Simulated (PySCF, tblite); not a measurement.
**C4H6GeOS: geometry, infrared bands and NMR shifts**

Aim: predict the infrared bands and NMR shifts of C4H6GeOS (`C#CC[S][GeH2][CH]=O`).

Programs: tblite 0.8.0 and PySCF 2.14.0, with density-fitted response routines of our own. Each step states its level of theory. These are calculated values for one molecule in the gas phase, unless marked as measured. Atoms are numbered from 0 throughout.

## 1. Starting geometry

13 atoms, charge 0, multiplicity 1; geometry from: force field or distance geometry start.

Bonds of the start (Å): C0–C1 1.22, C1–C2 1.46, C2–S3 1.80, S3–Ge4 2.20, Ge4–C5 1.94, C5–O6 1.23, C0–H7 1.08, C2–H8 1.12, C2–H9 1.12, Ge4–H10 1.58, Ge4–H11 1.54, C5–H12 1.11.

## 2. Geometry optimisation with GFN2-xTB

What the job is given:

```
{"job": {"kind": "relax", "xc": "GFN2-xTB", "basis": "xTB"}, "charge": 0, "multiplicity": 1}
C      2.366800     1.057700     0.242700
C      1.915800    -0.071800     0.112400
C      1.414000    -1.441300    -0.004600
S     -0.054300    -1.402900    -1.044200
Ge    -1.716800    -0.371300    -0.041100
C     -1.761500     1.517000    -0.471200
O     -2.320700     1.915200    -1.485800
H      2.744800     2.065700     0.367800
H      2.179200    -2.119800    -0.452600
H      1.168900    -1.815600     1.025500
H     -3.070300    -0.995600    -0.567400
H     -1.604300    -0.558900     1.481200
H     -1.265900     2.222100     0.235900
```

Command:

```console
$ OMP_NUM_THREADS=1 python probes_run.py task.json out
```

The driver reads the jobs from task.json and runs them one after another.

Log:

```text
step      E/eV     max force
  0    -564.52495    2.215
  1    -564.59567    4.546
  2    -564.73458    2.028
  3    -564.74904    2.288
  4    -564.79314    0.439
  5    -564.80521    0.277
  6    -564.81781    0.506
  7    -564.82630    0.346
  8    -564.83084    0.216
  9    -564.83563    0.239
 10    -564.84044    0.320
 11    -564.84466    0.224
 12    -564.84736    0.132
 13    -564.84914    0.132
 14    -564.85074    0.193
 15    -564.85245    0.161
 16    -564.85395    0.106
 17    -564.85503    0.076
 18    -564.85583    0.086
 19    -564.85664    0.083
 20    -564.85762    0.114
 21    -564.85882    0.132
 22    -564.86027    0.128
 23    -564.86198    0.132
 24    -564.86394    0.155
 25    -564.86608    0.150
 26    -564.86830    0.166
 27    -564.87043    0.148
 28    -564.87240    0.128
 29    -564.87411    0.124
 30    -564.87534    0.110
 31    -564.87618    0.081
 32    -564.87693    0.072
 33    -564.87784    0.093
 34    -564.87894    0.126
 35    -564.88004    0.115
 36    -564.88091    0.072
 37    -564.88158    0.087
 38    -564.88223    0.081
 39    -564.88296    0.081
 40    -564.88376    0.075
 41    -564.88466    0.078
 42    -564.88558    0.079
 43    -564.88635    0.074
 44    -564.88697    0.064
 45    -564.88757    0.108
 46    -564.88834    0.093
 47    -564.88941    0.112
 48    -564.89097    0.096
 49    -564.89201    0.080
 50    -564.89289    0.079
 51    -564.89385    0.094
 52    -564.89504    0.128
 53    -564.89622    0.121
 54    -564.89688    0.166
 55    -564.89766    0.075
 56    -564.89830    0.064
 57    -564.89973    0.107
 58    -564.90062    0.113
 59    -564.90152    0.069
 60    -564.90187    0.048
 61    -564.90212    0.037
 62    -564.90236    0.049
 63    -564.90260    0.042
 64    -564.90275    0.030
 65    -564.90283    0.030
 66    -564.90290    0.028
 67    -564.90300    0.036
 68    -564.90308    0.028
 69    -564.90314    0.017
 70    -564.90318    0.019
 71    -564.90323    0.022
 72    -564.90330    0.030
 73    -564.90339    0.024
 74    -564.90343    0.010
 75    -564.90344    0.008
```

Relaxation path: (not every step is listed)

```csv
step,energy from step 0 (eV),largest force (eV/Å)
0,0.0000,2.2152
1,-0.0707,4.5459
2,-0.2096,2.0276
3,-0.2241,2.2875
4,-0.2682,0.4389
5,-0.2803,0.2772
6,-0.2929,0.5061
7,-0.3013,0.3455
8,-0.3059,0.2162
14,-0.3258,0.1926
20,-0.3327,0.1138
26,-0.3433,0.1655
32,-0.3520,0.0722
38,-0.3573,0.0813
44,-0.3620,0.0636
50,-0.3679,0.0787
56,-0.3733,0.0637
62,-0.3774,0.0489
68,-0.3781,0.0284
70,-0.3782,0.0193
71,-0.3783,0.0220
72,-0.3783,0.0299
73,-0.3784,0.0244
74,-0.3785,0.0096
75,-0.3785,0.0081
```

Close pairs (by a distance rule), those that changed most:

```csv
bond,before (Å),after (Å),change (Å)
Ge4–C5,1.937,2.021,+0.083
Ge4–H10,1.581,1.506,-0.075
C2–S3,1.799,1.852,+0.052
C0–H7,1.084,1.050,-0.034
C2–H9,1.123,1.092,-0.031
C5–O6,1.225,1.195,-0.030
C1–C2,1.463,1.437,-0.026
C2–H8,1.117,1.090,-0.026
```

The final coordinates are the input of the step that follows.

## 3. Infrared spectrum with GFN2-xTB

What the job is given:

```
{"job": {"kind": "ir", "xc": "GFN2-xTB", "basis": "xTB"}, "charge": 0, "multiplicity": 1}
C      1.985642     1.145587     0.200307
C      1.712426    -0.020447     0.153858
C      1.341614    -1.405937     0.065447
S     -0.074081    -1.676144    -1.097206
Ge    -1.624820    -0.445578    -0.092610
C     -1.479271     1.537152    -0.454002
O     -2.265677     2.114186    -1.143951
H      2.265738     2.155862     0.250506
H      2.156854    -1.998823    -0.349987
H      1.059195    -1.798813     1.043955
H     -2.957280    -0.950809    -0.580436
H     -1.503363    -0.723067     1.399891
H     -0.621365     2.067317     0.002757
```

Log:

```text
mode    cm-1     km/mol
  1     -17.1      3.82
  2      36.6      2.70
  3      65.8      4.18
  4     104.8      3.12
  5     128.2      1.30
  6     181.5      2.26
  7     220.5      9.34
  8     286.3      0.75
  9     369.0     21.42
 10     382.0     27.90
 11     420.5      3.81
 12     530.8     23.00
 13     600.6    198.06
 14     625.5      5.67
 15     641.8     19.85
 16     646.1     86.36
 17     711.0     10.92
 18     753.6    226.78
 19     790.5    105.77
 20     859.8      1.09
 21    1003.1      1.24
 22    1106.6      0.79
 23    1196.1      3.51
 24    1311.7     56.56
 25    1401.3      5.46
 26    1752.7    358.67
 27    1820.3    243.06
 28    1973.2    392.95
 29    2275.2      4.92
 30    2719.1     84.81
 31    2948.1      6.38
 32    2984.4      1.45
 33    3390.4      9.09
```

The strongest bands and the atoms that carry them (share of the mass-weighted mode):

```csv
cm⁻¹,km/mol,atoms
601,198.1,"H11 57 %, H10 22 %"
646,86.4,"H10 50 %, C5 20 %"
754,226.8,"H11 34 %, H10 31 %, H12 18 %, C5 13 %"
790,105.8,"H12 30 %, H11 28 %, C5 21 %, H10 18 %"
1753,358.7,"C5 52 %, O6 41 %"
1820,243.1,H11 85 %
1973,392.9,H10 89 %
2719,84.8,H12 94 %
```

## 4. Nuclear shieldings: PBE0/pcSseg-1

Settings changed since step 3:

```diff
@@ -1,2 +1,2 @@
-{"job": {"kind": "ir", "xc": "GFN2-xTB", "basis": "xTB"}, "charge": 0, "multiplicity": 1}
+{"job": {"kind": "nmr", "xc": "PBE0", "basis": "pcSseg-1"}, "charge": 0, "multiplicity": 1}
 C      1.985642     1.145587     0.200307
```

With the program's defaults for keys left out, this is: GIAO PBE0/pcSseg-1 NMR shielding, non-relativistic, gas phase.

Log:

```text
coarse grid: 54464 points
cycle   1  E = -2705.2660651878  dE =  2.318e-01  |g| = 1.143e+00  |ddm| = 3.629e+00
cycle   2  E = -2704.7413011338  dE =  5.248e-01  |g| = 1.960e+00  |ddm| = 2.242e+00
cycle   3  E = -2705.4025276946  dE = -6.612e-01  |g| = 4.161e-01  |ddm| = 1.832e+00
cycle   4  E = -2705.4328683517  dE = -3.034e-02  |g| = 9.529e-02  |ddm| = 2.931e-01
cycle   5  E = -2705.4338736651  dE = -1.005e-03  |g| = 2.631e-02  |ddm| = 8.184e-02
cycle   6  E = -2705.4339805241  dE = -1.069e-04  |g| = 1.402e-02  |ddm| = 3.380e-02
cycle   7  E = -2705.4340257738  dE = -4.525e-05  |g| = 4.736e-03  |ddm| = 1.211e-02
cycle   8  E = -2705.4340309237  dE = -5.150e-06  |g| = 8.910e-04  |ddm| = 4.108e-03
final grid: 113056 points
cycle   9  E = -2705.4340755589  dE =  3.039e-07  |g| = 1.625e-03  |ddm| = 2.796e-03
cycle  10  E = -2705.4340739395  dE =  1.619e-06  |g| = 3.366e-03  |ddm| = 3.221e-03
cycle  11  E = -2705.4340760665  dE = -2.127e-06  |g| = 1.952e-04  |ddm| = 2.082e-03
cycle  12  E = -2705.4340760761  dE = -9.633e-09  |g| = 2.614e-05  |ddm| = 2.146e-04
cycle  13  E = -2705.4340760763  dE = -1.387e-10  |g| = 1.390e-05  |ddm| = 3.107e-05
converged SCF energy = -2705.4340760763

GIAO shielding tensors (ppm)
atom      isotropic    diamagn.    paramagn.     s11        s22        s33       span
  0 C      105.751     258.082    -152.331     37.327     44.038    235.887    198.560
  1 C       93.453     265.749    -172.297    -19.957      6.597    293.718    313.675
  2 C      163.929     249.585     -85.656    153.045    161.390    177.351     24.306
  3 S      535.494    1056.720    -521.226    267.455    525.762    813.265    545.810
  4 Ge    1465.397    2756.057   -1290.660   1393.162   1445.377   1557.650    164.488
  5 C      -45.095     252.874    -297.970   -137.724    -81.320     83.758    221.482
  6 O     -548.494     396.633    -945.127  -1485.863   -520.982    361.362   1847.225
  7 H       29.718      34.157      -4.439     24.532     25.136     39.487     14.956
  8 H       28.414      26.949       1.465     22.281     26.671     36.291     14.010
  9 H       28.299      28.886      -0.587     22.690     27.342     34.865     12.175
 10 H       27.182      28.455      -1.273     20.566     22.010     38.970     18.404
 11 H       26.472      28.938      -2.466     20.539     22.514     36.363     15.824
 12 H       19.319      30.791     -11.472     14.105     18.997     24.854     10.749
```

Wall time 56 s (1 thread of Intel Xeon Platinum 8259CL at 2.50GHz, shared host); peak memory 0.75 GiB.

The references, computed at this level on geometries of the same kind, shield at (ppm): ¹H TMS 31.72, ¹³C TMS 186.9, ¹⁷O H2O 336.1, ³³S CS2 504, ⁷³Ge GeMe4 1331. Their shielding less the atom's gives the shift. The references are single molecules in the gas phase, so shifts against H2O, NH3, PH3, H3PO4 or CFCl3 are not on the usual liquid scales and can be off by tens of ppm. Atoms listed in one row are averaged.

```csv
atoms,environment,σ (ppm),δ (ppm)
C5,carbonyl carbon,-45.1,232.0
C1,alkyne carbon,93.5,93.5
C0,terminal alkyne carbon,105.8,81.2
C2,propargylic sp3 CH2 bonded to S,163.9,23.0
H12,hydrogen on a carbonyl carbon,19.32,12.40
"H10, H11","hydrogen on a germanium bonded to C, S",26.83,4.89
"H8, H9",hydrogen on a propargylic sp3 CH2 bonded to S,28.36,3.36
H7,hydrogen on a terminal alkyne carbon,29.72,2.00
S3,"sulfur bonded to C, Ge",535,-32
Ge4,"germanium bonded to C, S, 2 H",1465,-134
O6,carbonyl oxygen,-548.5,884.6
```

Charges from the same density, by scheme (e):

```csv
atoms,Mulliken,IAO,Hirshfeld,ESP fit
C0,-0.33,-0.24,-0.10,-0.52
C1,0.17,-0.03,-0.04,0.18
C2,-0.28,-0.34,-0.05,-0.44
S3,-0.18,-0.14,-0.09,-0.19
Ge4,0.31,0.50,0.30,0.20
C5,0.01,0.06,0.06,0.42
O6,-0.32,-0.34,-0.20,-0.41
```

Mayer bond orders: C0–C1 2.54, C1–C2 1.03, C2–S3 1.01, S3–Ge4 0.98, Ge4–C5 0.81, C5–O6 1.97.

Orbitals, density, ELF and potential are computed afterwards from the orbital file.

Frontier orbitals at PBE0/pcSseg-1, with the share of their density that lies nearest to each atom:

```csv
orbital,energy (eV),lies on
HOMO,-6.76,S3 34 %; O6 29 %; C5 10 %
LUMO,-1.65,C5 40 %; O6 29 %; Ge4 8 %
```

ELF in a plane through or near 8 of the atoms.

Ten even steps from ' ' (0.00) to '@' (1.00):
```
                                                        
                                                        
                    ..                                  
                --@@@@@@##                              
              ..##@@@@@@@@::    ....                    
            ..::##@@@@@@%%::  ::%%%%--    ....          
          ..--++**--..==**::  ##@@@@%%....++++::        
          ..==**%%++--++##--  ##@@@@%%==******--..      
          ..--**##--==####--  ..**##--..##**++--..      
            ..--**--::++==    ..**%%@@##==::--..        
            ..::++##%%**..  ::::....::++..              
          --****++----++::::==..##**++::==::            
          ::++++**##**==--==++..==++::##@@@@##..        
              ....::....==**==--::--%%@@@@@@@@--        
                      ::++**==....::##@@@@@@##          
                      ::====::      --%%@@##..          
                                                        
                                                        
                                                        
                                                        
```
The map spans 11.2 Å across and 10.9 Å up, centred on the molecule. Atoms in the plane (x, y in Å): C0 (-1.5, 1.8), C1 (-1.6, 0.6), C2 (-1.8, -0.8), Ge4 (1.3, -1.0), C5 (2.0, 0.9), H7 (-1.4, 2.8), H10 (2.5, -1.9), H12 (1.3, 1.7).

On the surface of density 0.002 e/bohr³ the electrostatic potential runs from -1.35 V near O6 to 1.66 V near H7.

## 5. Outcome

| quantity | value |
| --- | --- |
| strongest single infrared mode (GFN2-xTB) | 1973 cm⁻¹, 393 km/mol |
| zero-point energy (GFN2-xTB) | 48.9 kcal/mol |
| ¹³C shifts against TMS (PBE0/pcSseg-1) | 232.0, 93.5, 81.2, 23.0 ppm |
| ¹H shifts against TMS (PBE0/pcSseg-1, means over atoms taken as alike) | 12.40, 4.89, 3.36, 2.00 ppm |
| ³³S shifts against CS2 (PBE0/pcSseg-1) | -32 ppm |
| ⁷³Ge shifts against GeMe4 (PBE0/pcSseg-1) | -134 ppm |
| ¹⁷O shifts against H2O (PBE0/pcSseg-1) | 884.6 ppm |
| surface potential, least and greatest | -1.35 V and 1.66 V |

The optimisation took 75 steps and gained 0.378 eV; among the close pairs (by a distance rule), Ge4–C5 changed most, from 1.937 to 2.021 Å. The lowest mode is slightly imaginary (17i cm⁻¹), a soft motion within the noise of the Hessian, so the minimum is not strictly shown. The strongest single mode, at 1973 cm⁻¹, moves mainly H10. Unscaled tight-binding wavenumbers are off by several per cent, some by more. Its intensities can rank the bands wrongly. At PBE0/pcSseg-1: The largest span, 1847 ppm, is at O6, where the paramagnetic term is -945 ppm. At PBE0/pcSseg-1, counted by nearest atom on the grid, the HOMO lies on S3 34 %; O6 29 %, the LUMO on C5 40 %; O6 29 %. Spin-orbit coupling is left out, which matters for shieldings and couplings at and beside the heavy atoms.
